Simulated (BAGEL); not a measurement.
# C2HF2Si (SMILES C#C[Si](F)F) at UHF/STO-3G (density fitting with qzvpp-jkfit)

What is the vertical doublet–quartet gap of C2HF2Si at UHF/STO-3G (density fitting with qzvpp-jkfit)? 

The results are computed with BAGEL 1.2.2.

21 further runs of the same task are left out: 3 that didn't finish, 18 set aside as unsound or not needed.

**1. The molecule**

C2HF2Si has 6 atoms, charge 0, and is taken as a doublet. As SMILES, `C#C[Si](F)F`. The coordinates come from a PBE0-D4/def2-TZVP relaxation.

Bond lengths: C1–C2 1.207 Å, C2–Si3 1.808 Å, Si3–F4 1.588 Å, Si3–F5 1.588 Å, C1–H6 1.067 Å. Angles: C1–C2–Si3 171.4°, C2–Si3–F4 109.5°, C2–Si3–F5 109.5°, F4–Si3–F5 107.2°, C2–C1–H6 178.8°.

**2. A single-point energy at UHF/STO-3G (density fitting with qzvpp-jkfit)**

The input, job.json:

```json
{ "bagel" : [

{
  "title" : "molecule",
  "basis" : "sto-3g",
  "df_basis" : "qzvpp-jkfit",
  "angstrom" : "true",
  "geometry" : [
    { "atom" : "C", "xyz" : [   -0.085900,    0.313400,    1.696400 ] },
    { "atom" : "C", "xyz" : [   -0.084900,    0.112400,    0.506300 ] },
    { "atom" : "Si", "xyz" : [   -0.336300,   -0.088600,   -1.273300 ] },
    { "atom" : "F", "xyz" : [   -0.156000,   -1.617200,   -1.664300 ] },
    { "atom" : "F", "xyz" : [    0.771500,    0.732700,   -2.060700 ] },
    { "atom" : "H", "xyz" : [   -0.066400,    0.483200,    2.749300 ] }
  ]
},
{ "title" : "uhf", "nopen" : 1 },
{ "title" : "print", "file" : "orbitals.molden", "orbitals" : "true" }

]}
```

On the command line:

```
$ BAGEL_NUM_THREADS=1 BAGEL job.json > job.out
```

The program printed:

```text
* using 1 threads per process

  ===============================================================
  ===============================================================

  *** Geometry ***

  { "atom" : "C", "xyz" : [     -0.162327,      0.592240,      3.205731 ] },
  { "atom" : "C", "xyz" : [     -0.160438,      0.212405,      0.956768 ] },
  { "atom" : "Si", "xyz" : [     -0.635515,     -0.167430,     -2.406188 ] },
  { "atom" : "F", "xyz" : [     -0.294797,     -3.056065,     -3.145071 ] },
  { "atom" : "F", "xyz" : [      1.457924,      1.384602,     -3.894159 ] },
  { "atom" : "H", "xyz" : [     -0.125478,      0.913116,      5.195424 ] },

  Number of auxiliary basis functions:      450

  Since a DF basis is specified, we compute 2- and 3-index integrals:
    o Being stored without compression. Storage requirement is 0.003 GB

  Number of basis functions:       30
  Number of electrons      :       45

    * METHOD: MOLECULE                             0.15

  *** Open-shell HF ***

  === Nuclear Repulsion ===
   199.3484950240

      * DIIS with orbital gradients will be used.

  === UHF iteration (sto-3g) ===
      0       -556.88075489          0.02939389           0.03
      1       -556.97924138          0.00759322           0.03
      2       -556.98565444          0.00443710           0.03
      3       -556.98712480          0.00166964           0.03
      4       -556.98766450          0.00048088           0.03
      5       -556.98784257          0.00013709           0.03
      6       -556.98794150          0.00006858           0.03
      7       -556.98800639          0.00006066           0.03
      8       -556.98815968          0.00005382           0.03
      9       -556.98844840          0.00004787           0.03
     10       -556.98887151          0.00004082           0.03
     11       -556.98926295          0.00002960           0.03
     12       -556.98917020          0.00002898           0.04
     13       -556.98950015          0.00001876           0.03
     14       -556.98956047          0.00002041           0.03
     15       -556.98980995          0.00001885           0.03
     16       -556.98982487          0.00001022           0.03
     17       -556.98984210          0.00001671           0.04
     18       -556.98984664          0.00000615           0.04
     19       -556.98984737          0.00000177           0.03
     20       -556.98984774          0.00000043           0.03
     21       -556.98984774          0.00000013           0.03
     22       -556.98984774          0.00000006           0.03
     23       -556.98984774          0.00000005           0.03
     24       -556.98984774          0.00000003           0.03
     25       -556.98984774          0.00000001           0.03
    * SCF iteration converged.

    * S^2 (UHF) is 0.9503

    * Permanent dipole moment:
           (    0.595191,    -0.252959,    -0.106784) a.u.

    * METHOD: UHF                                  0.97

    * METHOD: PRINT                                0.00

  ===============================================================
```

It took 1.2 s on 1 thread of Arm Neoverse V1, shared host.

**3. The quartet at the same level**

The input, calc.json:

```json
{ "bagel" : [

{
  "title" : "molecule",
  "basis" : "sto-3g",
  "df_basis" : "qzvpp-jkfit",
  "angstrom" : true,
  "geometry" : [
    { "atom" : "C", "xyz" : [   -0.085900,    0.313400,    1.696400 ] },
    { "atom" : "C", "xyz" : [   -0.084900,    0.112400,    0.506300 ] },
    { "atom" : "Si", "xyz" : [   -0.336300,   -0.088600,   -1.273300 ] },
    { "atom" : "F", "xyz" : [   -0.156000,   -1.617200,   -1.664300 ] },
    { "atom" : "F", "xyz" : [    0.771500,    0.732700,   -2.060700 ] },
    { "atom" : "H", "xyz" : [   -0.066400,    0.483200,    2.749300 ] }
  ]
},
{ "title" : "uhf", "charge" : 0, "nopen" : 3 },
{ "title" : "print", "file" : "orbitals.molden", "orbitals" : true }

]}
```

On the command line:

```
$ BAGEL_NUM_THREADS=1 BAGEL calc.json > calc.out
```

The program printed:

```text
* using 1 threads per process

  ===============================================================
  ===============================================================

  *** Geometry ***

  { "atom" : "C", "xyz" : [     -0.162327,      0.592240,      3.205731 ] },
  { "atom" : "C", "xyz" : [     -0.160438,      0.212405,      0.956768 ] },
  { "atom" : "Si", "xyz" : [     -0.635515,     -0.167430,     -2.406188 ] },
  { "atom" : "F", "xyz" : [     -0.294797,     -3.056065,     -3.145071 ] },
  { "atom" : "F", "xyz" : [      1.457924,      1.384602,     -3.894159 ] },
  { "atom" : "H", "xyz" : [     -0.125478,      0.913116,      5.195424 ] },

  Number of auxiliary basis functions:      450

  Since a DF basis is specified, we compute 2- and 3-index integrals:
    o Being stored without compression. Storage requirement is 0.003 GB

  Number of basis functions:       30
  Number of electrons      :       45

    * METHOD: MOLECULE                             0.14

  *** Open-shell HF ***

  === Nuclear Repulsion ===
   199.3484950240

      * DIIS with orbital gradients will be used.

  === UHF iteration (sto-3g) ===
      0       -556.67203025          0.02813582           0.03
      1       -556.77581736          0.00676968           0.03
      2       -556.78425694          0.00215931           0.04
      3       -556.78563372          0.00085501           0.04
      4       -556.78612372          0.00021338           0.04
      5       -556.78624092          0.00010233           0.04
      6       -556.78634018          0.00007565           0.03
      7       -556.78641469          0.00006707           0.04
      8       -556.78662878          0.00003475           0.03
      9       -556.78667912          0.00001018           0.03
     10       -556.78667984          0.00000451           0.03
     11       -556.78667991          0.00000127           0.03
     12       -556.78667991          0.00000053           0.03
     13       -556.78667991          0.00000028           0.03
     14       -556.78667991          0.00000017           0.03
     15       -556.78667991          0.00000015           0.03
     16       -556.78667991          0.00000013           0.03
     17       -556.78667991          0.00000012           0.03
     18       -556.78667992          0.00000009           0.04
     19       -556.78667992          0.00000005           0.04
     20       -556.78667992          0.00000004           0.03
     21       -556.78667992          0.00000002           0.03
     22       -556.78667992          0.00000001           0.03
     23       -556.78667992          0.00000001           0.03
    * SCF iteration converged.

    * S^2 (UHF) is 3.8087

    * Permanent dipole moment:
           (    0.572449,    -0.259159,    -0.196659) a.u.

    * METHOD: UHF                                  0.92

    * METHOD: PRINT                                0.00

  ===============================================================
```

Run time: 1.2 s. Hardware: 1 thread of Arm Neoverse V1, shared host.

**4. Summary of results**

Level: UHF/STO-3G (density fitting with qzvpp-jkfit).

```
                                        quantity          value
                           doublet: total energy  -556.98985 Eh
                          doublet: dipole moment         1.67 D
                                   doublet: ⟨S²⟩          0.950
                           quartet: total energy  -556.78668 Eh
                          quartet: dipole moment         1.67 D
                                   quartet: ⟨S²⟩          3.809
vertical energy of the quartet above the doublet       5.528 eV
```

In words: At this shape the quartet lies 5.53 eV (127 kcal/mol) above the doublet. In a minimal basis such a difference can be off by several eV, whatever the method. ⟨S²⟩ (doublet) is 0.95 where a pure doublet has 0.75: the reference is spin-contaminated.
